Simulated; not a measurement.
# Migration of Li in Si, part 2 of 2

How high is the barrier in Si when interstitial Li hops to an equivalent place? Supercell of 32 sites with charge +1; relaxed ends, then a climbing-image band.

DFT PBE, scalar-relativistic, plane waves, PAW. The steps go on from the part before.

## (6) The output, continued: Li interstitial, charge +1, atoms relaxed

The log, continued (excerpt; [...] marks lines left out):

```text
  atom  30  Si    -0.00061896     0.00021735    -0.00009944
  atom  31  Si     0.00041484    -0.00001487    -0.00000482
  atom  32  Si     0.00002398    -0.00012294    -0.00000815
  atom  33  Li    -0.00214086     0.00065744    -0.00035875
[...]
--- Band table (eV) ---
[...]
--- Relaxed structure (4 steps of the walk, 4 accepted, 0 SCFs on fresh bases) ---
  F+E_penalty+E_count = -20557.09709114 eV   max|allowed force component| = 2.140e-3 eV/Å
[...]
    - { symbol: Si, position: [0.2498883554270009, 0.7496199393965903, 0.49952674883498976] }
    - { symbol: Si, position: [0.49366481121845995, 0.49338454550832667, 0.493284129816145] }
    - { symbol: Si, position: [-0.00011035319764180818, 0.7484221006097657, 0.7483270091357568] }
    - { symbol: Si, position: [0.2498946554202537, 0.49962237496107115, 0.7495305184678036] }
    - { symbol: Li, position: [-0.0001420448949342318, -0.00046729128087373616, -0.000576497227839852] }
```

Run time: 45 s. Hardware: 4 threads of Arm Neoverse V1, shared host; peak memory 1.4 GiB.

The steps of the relaxation:

```
step  energy from step 1 (eV/cell)  largest force component (eV/Å)
   1                        0.0000                          0.8201
   2                       -0.1932                          0.3313
   3                       -0.2148                          0.0570
   4                       -0.2162                          0.0021
```

Step 1 is the start.

The atom that moved most is Li33, by 0.14 Å.

For the maps the cell is shifted so that the defect's site lies at its middle.

Density in a lattice plane of the grid's cell (edges 9.47 and 9.47 Å, at 0.500 of the third edge), which holds Si and Li.

Ten even steps from ' ' (0.02 e/Å³) to '@' (9.46 e/Å³):
```
                                                
                                                
                                                
                                                
                                                
                                                
                                                
                                                
                        ....                    
                      ::@@::                    
                      ....                      
                                                
                                                
                                                
                                                
                                                
                                                
                                                
                                                
                                                
```
Columns run along the first of these edges and rows up along the second, over one cell in 24 and 20 even steps from the bottom left corner. Atoms in the plane (fractional): Si at (0.76, 0.50), Si at (0.25, 1.00), Si at (0.50, 0.76), Si at (1.00, 0.25), Si at (0.01, 0.50), Si at (0.75, 0.75), Si at (0.25, 0.25), Si at (0.50, 0.01), Li at (0.50, 0.50).

ELF in the same plane.

Ten even steps from '0' (0.00) to '9' (0.96):
```
002553269973576300000000
002565456679998422234310
001343211489987665456520
000000001476437996235520
000000001442539993524410
000000002553269973567410
234310002566566678998421
456530001343101479997665
235520000100540377537996
523410000008980452539994
567410001104602563259973
998421234410003565466668
997665457631001343222379
537996235520000000000367
539993524410000000001442
269973567300001100002553
456679997422244310002565
212479987666456520001343
000366537996235520000010
001442539993524410000000
```
Columns run along the first of these edges and rows up along the second, over one cell in 24 and 20 even steps from the bottom left corner. Atoms in the plane (fractional): Si at (0.76, 0.50), Si at (0.25, 1.00), Si at (0.50, 0.76), Si at (1.00, 0.25), Si at (0.01, 0.50), Si at (0.75, 0.75), Si at (0.25, 0.25), Si at (0.50, 0.01), Li at (0.50, 0.50).

Both are smooth fields of the valence electrons: close to the nuclei they are not physical.

The highest ELF values outside the cores: 0.96 on the Si–Si line, 1.2 Å from Si.

## (7) Nudged elastic band, a jump of 2.37 Å

The first end is the relaxed cell above; the second is its image under a symmetry operation of the host.

File input.yaml:

```yaml
crystal:
  lattice:
    - [5.4700937585, 5.4700937585, -5.4700937585]
    - [-5.4700937585, -5.4700937585, -5.4700937585]
    - [-5.4700937585, 5.4700937585, 5.4700937585]
  atoms:
    - { symbol: Si, position: [0.258510638, 1.07153e-05, 1.11595e-05] }
    - { symbol: Si, position: [0.4995451122, 0.7490193362, 7.1518e-06] }
    - { symbol: Si, position: [0.7490391196, 0.4995517255, 7.9156e-06] }
    - { symbol: Si, position: [0.749039396, 8.0299e-06, 0.499549909] }
    - { symbol: Si, position: [1.4935e-06, 1.07028e-05, 0.2584584818] }
    - { symbol: Si, position: [0.2509600001, 0.7505127752, 0.2509672093] }
    - { symbol: Si, position: [0.5004568026, 0.500463204, 0.2494622844] }
    - { symbol: Si, position: [0.7505132673, 0.2509682708, 0.2509680988] }
    - { symbol: Si, position: [1.5366e-06, 0.258474402, 1.13511e-05] }
    - { symbol: Si, position: [0.4995434916, 7.4531e-06, 0.7490077859] }
    - { symbol: Si, position: [0.7414785433, 0.7414874522, 0.7414877656] }
    - { symbol: Si, position: [9.235e-07, 0.7490232784, 0.4995473769] }
    - { symbol: Si, position: [0.249484256, 0.5004556533, 0.5004553259] }
    - { symbol: Si, position: [0.5004548961, 0.2494720091, 0.500460924] }
    - { symbol: Si, position: [9.444e-07, 0.4995474701, 0.7490112995] }
    - { symbol: Si, position: [0.2509599753, 0.2509672304, 0.7505106288] }
    - { symbol: Si, position: [0.2512060296, 0.2512039308, -2.7803e-06] }
    - { symbol: Si, position: [0.5062167073, -1.33002e-05, -2.16706e-05] }
    - { symbol: Si, position: [0.7487878239, 0.7487877201, -7.0621e-06] }
    - { symbol: Si, position: [0.7499984795, 0.2499975996, 0.4999962797] }
    - { symbol: Si, position: [-1.276e-07, 0.2512131925, 0.2512098923] }
    - { symbol: Si, position: [0.2512094063, 1.464e-07, 0.2512039526] }
    - { symbol: Si, position: [0.4999998856, 0.7500170356, 0.2500131353] }
    - { symbol: Si, position: [0.7500047541, 0.4999998536, 0.2500002558] }
    - { symbol: Si, position: [-1.3343e-06, 0.5061911508, -1.99793e-05] }
    - { symbol: Si, position: [0.5000001144, 0.2500169089, 0.7500133675] }
    - { symbol: Si, position: [0.7487914815, -3.661e-06, 0.7487883145] }
    - { symbol: Si, position: [-1.2001e-06, -1.14293e-05, 0.5061789261] }
    - { symbol: Si, position: [0.2499971054, 0.7499971706, 0.4999959746] }
    - { symbol: Si, position: [0.4937735612, 0.4937617767, 0.4937533556] }
    - { symbol: Si, position: [-1.6032e-06, 0.7487993318, 0.7487962349] }
    - { symbol: Si, position: [0.2500034054, 0.4999996061, 0.7499997442] }
    - { symbol: Li, position: [-3.32949e-05, -9.00601e-05, -0.0001072715] }
total_charge: 1
basis:
  ecutwfc: 420
  xc_grid: 2
kpoints:
  mp_grid: { grid: [2, 2, 2], shift: [0.5, 0.5, 0.5] }
hamiltonian:
  xc: pbe
scf:
  occupations: { method: gaussian, width: 0.02 }
output:
  forces: true
neb:
  images: 1
  f_tol: 0.05
  max_iterations: 70
  order_check: false
  final_atoms:
    - { symbol: Si, position: [0.2512088098, 0.0012060296, 2.0987e-06] }
    - { symbol: Si, position: [0.4938198738, 0.7499987999, 1.02292e-05] }
    - { symbol: Si, position: [0.748794886, 0.4987878239, 1.037e-07] }
    - { symbol: Si, position: [0.7500011308, -2.8946e-06, 0.4999999348] }
    - { symbol: Si, position: [5.4537e-06, 0.0012094063, 0.2512092599] }
    - { symbol: Si, position: [0.2512021619, 0.7499983968, 0.251199065] }
    - { symbol: Si, position: [0.5000044983, 0.5000047541, 0.2500049005] }
    - { symbol: Si, position: [0.7499867469, 0.2500001144, 0.2499832055] }
    - { symbol: Si, position: [2.02056e-05, 0.2437735612, 1.17845e-05] }
    - { symbol: Si, position: [0.5000036612, 3.4054e-06, 0.7500037993] }
    - { symbol: Si, position: [0.74878998, 0.7499998724, 0.7487866799] }
    - { symbol: Si, position: [1.8645e-05, 0.7499986657, 0.4938075149] }
    - { symbol: Si, position: [0.2500021998, 0.4999984795, 0.5000008799] }
    - { symbol: Si, position: [0.5062383778, 0.2562167073, 0.5062300074] }
    - { symbol: Si, position: [3.167e-06, 0.4987914815, 0.7487951425] }
    - { symbol: Si, position: [0.2499867503, 0.2499998856, 0.7499828501] }
    - { symbol: Si, position: [0.2509945182, 0.2504568026, -6.4013e-06] }
    - { symbol: Si, position: [0.5004493465, 0.0009599753, -7.2551e-06] }
    - { symbol: Si, position: [0.7415430117, 0.7500014935, -9.2093e-06] }
    - { symbol: Si, position: [0.7505357057, 0.2495434916, 0.4995360385] }
    - { symbol: Si, position: [-6.0279e-06, 0.2504548961, 0.250982887] }
    - { symbol: Si, position: [0.2584994784, 0.008510638, 0.2584999227] }
    - { symbol: Si, position: [0.5004535465, 0.7500009235, 0.250977645] }
    - { symbol: Si, position: [0.749031204, 0.4990391196, 0.2494873941] }
    - { symbol: Si, position: [-9.2223e-06, 0.4914785433, -8.9089e-06] }
    - { symbol: Si, position: [0.4995379604, 0.2495451122, 0.7505257761] }
    - { symbol: Si, position: [0.74902893, -0.000515744, 0.7490286027] }
    - { symbol: Si, position: [-7.2092e-06, 0.0009600001, 0.5004472249] }
    - { symbol: Si, position: [0.2509896449, 0.7500009444, 0.5004534743] }
    - { symbol: Si, position: [0.4995451686, 0.5005132673, 0.4995449965] }
    - { symbol: Si, position: [-9.8145e-06, 0.7500015366, 0.7415271346] }
    - { symbol: Si, position: [0.249489487, 0.499039396, 0.7490313661] }
    - { symbol: Li, position: [7.39765e-05, -0.2500332949, 5.67652e-05] }
```

Command:

```bash
$ dft run input.yaml --threads 4 --pin off --max-ram 10240MiB --backend cpu --events-out ev --progress --plain --runs-dir out
```

Output (excerpt; [...] marks lines left out):

```text
Warning: neb: disabling space-group detection — the band's intermediate images generally break the endpoint symmetry, so no spatial operation reduces the k-mesh or symmetrises the density, except that a semilocal band can use its path's symmetry ahead of convergence; time reversal is [...]
Warning: RAYON_NUM_THREADS=4 ignored (pool sized by the plan → 4); use --threads N
[...]
[... 3 set-up lines as earlier in the session ...]
[...]
NSCF: frozen V_eff on 4 k-points
NEB image 2
[...]
NSCF: frozen V_eff on 4 k-points
NEB end point (image 0): max|allowed force component| = 2.097e-3 eV/Å (the criterion of neb.relax_end_points is 1.000e-2)
NEB end point (image 2): max|allowed force component| = 2.101e-3 eV/Å (the criterion of neb.relax_end_points is 1.000e-2)
NEB image 1
[...]
NEB iter   1: max|band force component| = 7.525e-1 eV/Å  barrier→ = 0.7481 eV  barrier← = 0.7481 eV  Δτ_max = 0.0384 Å  (19 SCF iters)
NEB image 1
[...]
SCF iter   5: F=—  HF=-20556.464384 eV  |F-HF|=—  |Δ(HF+E_count)|=   1.85e-4  Δρ=6.95e-6  dr2=3.82e-7  ethr=8.54e-9  ⟨swp⟩=2.2  Hψ=638  notcnv=0
```

## (8) The output, continued: climbing-image band for the jump of Li by 2.37 Å

The log, continued (excerpt; [...] marks lines left out):

```text
SCF iter   6: F=-20556.464384 eV  HF=-20556.464384 eV  |F-HF|=1.68e-8  |Δ(HF+E_count)|=   2.80e-7  Δρ=1.76e-6  dr2=5.55e-8  ethr=7.69e-11  ⟨swp⟩=4.0  Hψ=1182  notcnv=0
[...]
NEB iter   2: max|band force component| = 2.385e-1 eV/Å  barrier→ = 0.6327 eV  barrier← = 0.6327 eV  CI = image 1  Δτ_max = 0.0163 Å  (6 SCF iters)
[...]
    - { symbol: Si, position: [0.2513206515362926, 0.7500040028777945, 0.49986648789538196] }
    - { symbol: Si, position: [0.49366043377727575, 0.4947859626247961, 0.49365425798660534] }
    - { symbol: Si, position: [9.558143756892463e-7, 0.7457551945330344, 0.7394860055845557] }
    - { symbol: Si, position: [0.2485549814112822, 0.49868778141204567, 0.7486806846361154] }
    - { symbol: Li, position: [5.927623235875423e-6, -0.1249981894246518, -7.023038504985757e-6] }
```

It took 54 s on 4 threads of Arm Neoverse V1, shared host; peak memory 1.6 GiB.

## (9) Images and barrier

Images 0 and 2 are the ends. Energies count from image 0; the path length is the program's own measure over all atoms.

```
image  path (Å)  energy (eV)  Li33 x y z (Å)  band force (eV/Å)
    0     0.000       0.0000  0.00 0.00 0.00                  -
   1*     1.185       0.6203  0.68 0.68 0.68              0.011
    2     2.372       0.0000  1.37 1.37 1.37                  -
```

The star marks the climbing image.

image, energy (eV) and a bar:
```
        0      0.000 
        1      0.620 ##############################
        2      0.000
```

The top of the band by iteration:

```
iteration  highest image above image 0 (eV)  largest band force (eV/Å)
        1                            0.7481                      0.753
        2                            0.6327                      0.238
        3                            0.6203                      0.011
```

The band as a trajectory file:

```xyz
33
Lattice="5.470 5.470 -5.470 -5.470 -5.470 -5.470 -5.470 5.470 5.470" Properties=species:S:1:pos:R:3 pbc="T T T" image=0 dE=0.0000
Si    1.414    1.414   -1.414
Si   -1.365   -1.365   -6.830
Si    1.365    1.365   -6.830
Si    1.365    6.830   -1.365
Si   -1.414    1.414    1.414
Si   -4.105   -1.360   -4.105
Si   -1.365    1.365   -4.111
Si    1.360    4.105   -4.105
Si   -1.414   -1.414   -1.414
Si   -1.365    6.830    1.365
Si   -4.056    4.056   -4.056
Si   -6.830   -1.365   -1.365
Si   -4.110    1.365   -1.365
Si   -1.365    4.110   -1.365
Si   -6.830    1.365    1.365
Si   -4.105    4.105    1.360
Si    0.000    0.000   -2.748
Si    2.769    2.769   -2.769
Si    0.000    0.000   -8.192
Si    0.000    5.470   -2.735
Si   -2.748    0.000    0.000
Si    0.000    2.748    0.000
Si   -2.735    0.000   -5.470
Si    0.000    2.735   -5.470
Si   -2.769   -2.769   -2.769
Si   -2.735    5.470    0.000
Si    0.000    8.192    0.000
Si   -2.769    2.769    2.769
Si   -5.470    0.000   -2.735
Si   -2.701    2.701   -2.701
Si   -8.192    0.000    0.000
Si   -5.470    2.735    0.000
Li    0.001    0.000    0.000
33
Lattice="5.470 5.470 -5.470 -5.470 -5.470 -5.470 -5.470 5.470 5.470" Properties=species:S:1:pos:R:3 pbc="T T T" image=1 dE=0.6203
Si    1.402    1.402   -1.448
Si   -1.396   -1.396   -6.797
Si    1.369    1.369   -6.831
Si    1.360    6.831   -1.360
Si   -1.448    1.402    1.402
Si   -4.101   -1.361   -4.101
Si   -1.360    1.360   -4.109
Si    1.361    4.111   -4.110
Si   -1.365   -1.365   -1.365
Si   -1.360    6.831    1.360
Si   -4.068    4.022   -4.068
Si   -6.797   -1.396   -1.396
Si   -4.109    1.360   -1.360
Si   -1.396    4.144   -1.396
Si   -6.831    1.369    1.369
Si   -4.110    4.111    1.361
Si   -0.002   -0.002   -2.742
Si    2.764    2.764   -2.776
Si   -0.034   -0.034   -8.124
Si    0.007    5.478   -2.743
Si   -2.742   -0.002   -0.002
Si   -0.034    2.816   -0.034
Si   -2.743    0.006   -5.462
Si    0.008    2.727   -5.464
Si   -2.738   -2.738   -2.738
Si   -2.743    5.478    0.006
Si   -0.002    8.198   -0.002
Si   -2.776    2.764    2.764
Si   -5.462    0.006   -2.743
Si   -2.706    2.694   -2.707
Si   -8.124   -0.034   -0.034
Si   -5.464    2.727    0.008
Li    0.684    0.684    0.684
33
Lattice="5.470 5.470 -5.470 -5.470 -5.470 -5.470 -5.470 5.470 5.470" Properties=species:S:1:pos:R:3 pbc="T T T" image=2 dE=0.0000
Si    1.368    1.368   -1.381
Si   -1.401   -1.401   -6.804
Si    1.368    1.368   -6.824
Si    1.368    6.838   -1.368
Si   -1.381    1.368    1.367
Si   -4.103   -1.354   -4.103
Si   -1.368    1.368   -4.103
Si    1.368    4.102   -4.103
Si   -1.333   -1.333   -1.334
Si   -1.368    6.838    1.368
Si   -4.103    4.089   -4.103
Si   -6.804   -1.401   -1.401
Si   -4.103    1.368   -1.368
Si   -1.401    4.137   -1.402
Si   -6.824    1.368    1.368
Si   -4.103    4.102    1.368
Si    0.003    0.003   -2.743
Si    2.732    2.732   -2.743
Si   -0.046   -0.046   -8.159
Si    0.008    5.473   -2.738
Si   -2.743    0.003    0.003
Si   -0.047    2.781   -0.047
Si   -2.738    0.008   -5.467
Si    0.003    2.732   -5.462
Si   -2.688   -2.689   -2.688
Si   -2.738    5.473    0.008
Si    0.003    8.197    0.003
Si   -2.743    2.732    2.732
Si   -5.467    0.008   -2.738
Si   -2.738    2.727   -2.738
Si   -8.159   -0.046   -0.046
Si   -5.462    2.732    0.003
Li    1.368    1.368    1.368
```

## (10) Results

This closing draws on all 2 parts. Changes of volume or cell count from the first structure of part 1.

```
                                                                                                                   quantity                                                                                             value
                                                                                                relaxed cell (conventional)                         a = 5.470 Å, b = 5.470 Å, c = 5.470 Å, α = 90.00°, β = 90.00°, γ = 90.00°
                                                                                                       space group (0.01 Å)                                                                                   Fd-3m (No. 227)
                                                                                                                     volume                                                                                     20.46 Å³/atom
                                                                                                           barrier forwards                                                                                          0.620 eV
                                                                                                          barrier backwards                                                                                          0.620 eV
                                                                                               second end relative to first                                                                                          0.000 eV
                                                                                                              highest image                                                                             1 of 0 to 2, climbing
                                                                                                            band iterations                                                                                                 3
                                                                                  neighbours of Li at the start; at the top                                                    4 Si at 2.45 Å, 6 Si at 2.75 Å; 6 Si at 2.36 Å
step 4, run with xc r2scan, occupations.method methfessel_paxton, occupations.width 0.05, ecutwfc left out (against step 3)  converged; the pressure goes from 0.0 to -1.3 GPa; the gap on the mesh goes from 0.65 to 0.83 eV
```

What this shows: Relaxation raised the volume by 1.5 %. Along this path the system climbs 0.62 eV from the first end (24 kT at 300 K); with a typical attempt rate of 10^13 per second that is roughly 10^3 events a second. Both ends agree in energy to 1 meV. The input switches the test of curvatures off, so the top was not shown to be a first-order saddle. The top still moved by 12 meV in the last iteration, which bounds the digits to trust. In a cell of 32 sites the barrier is good to about a tenth of an eV.

The gaps are Kohn-Sham values of a semilocal functional, not quasiparticle or optical gaps. Such gaps usually fall short of the measured ones.
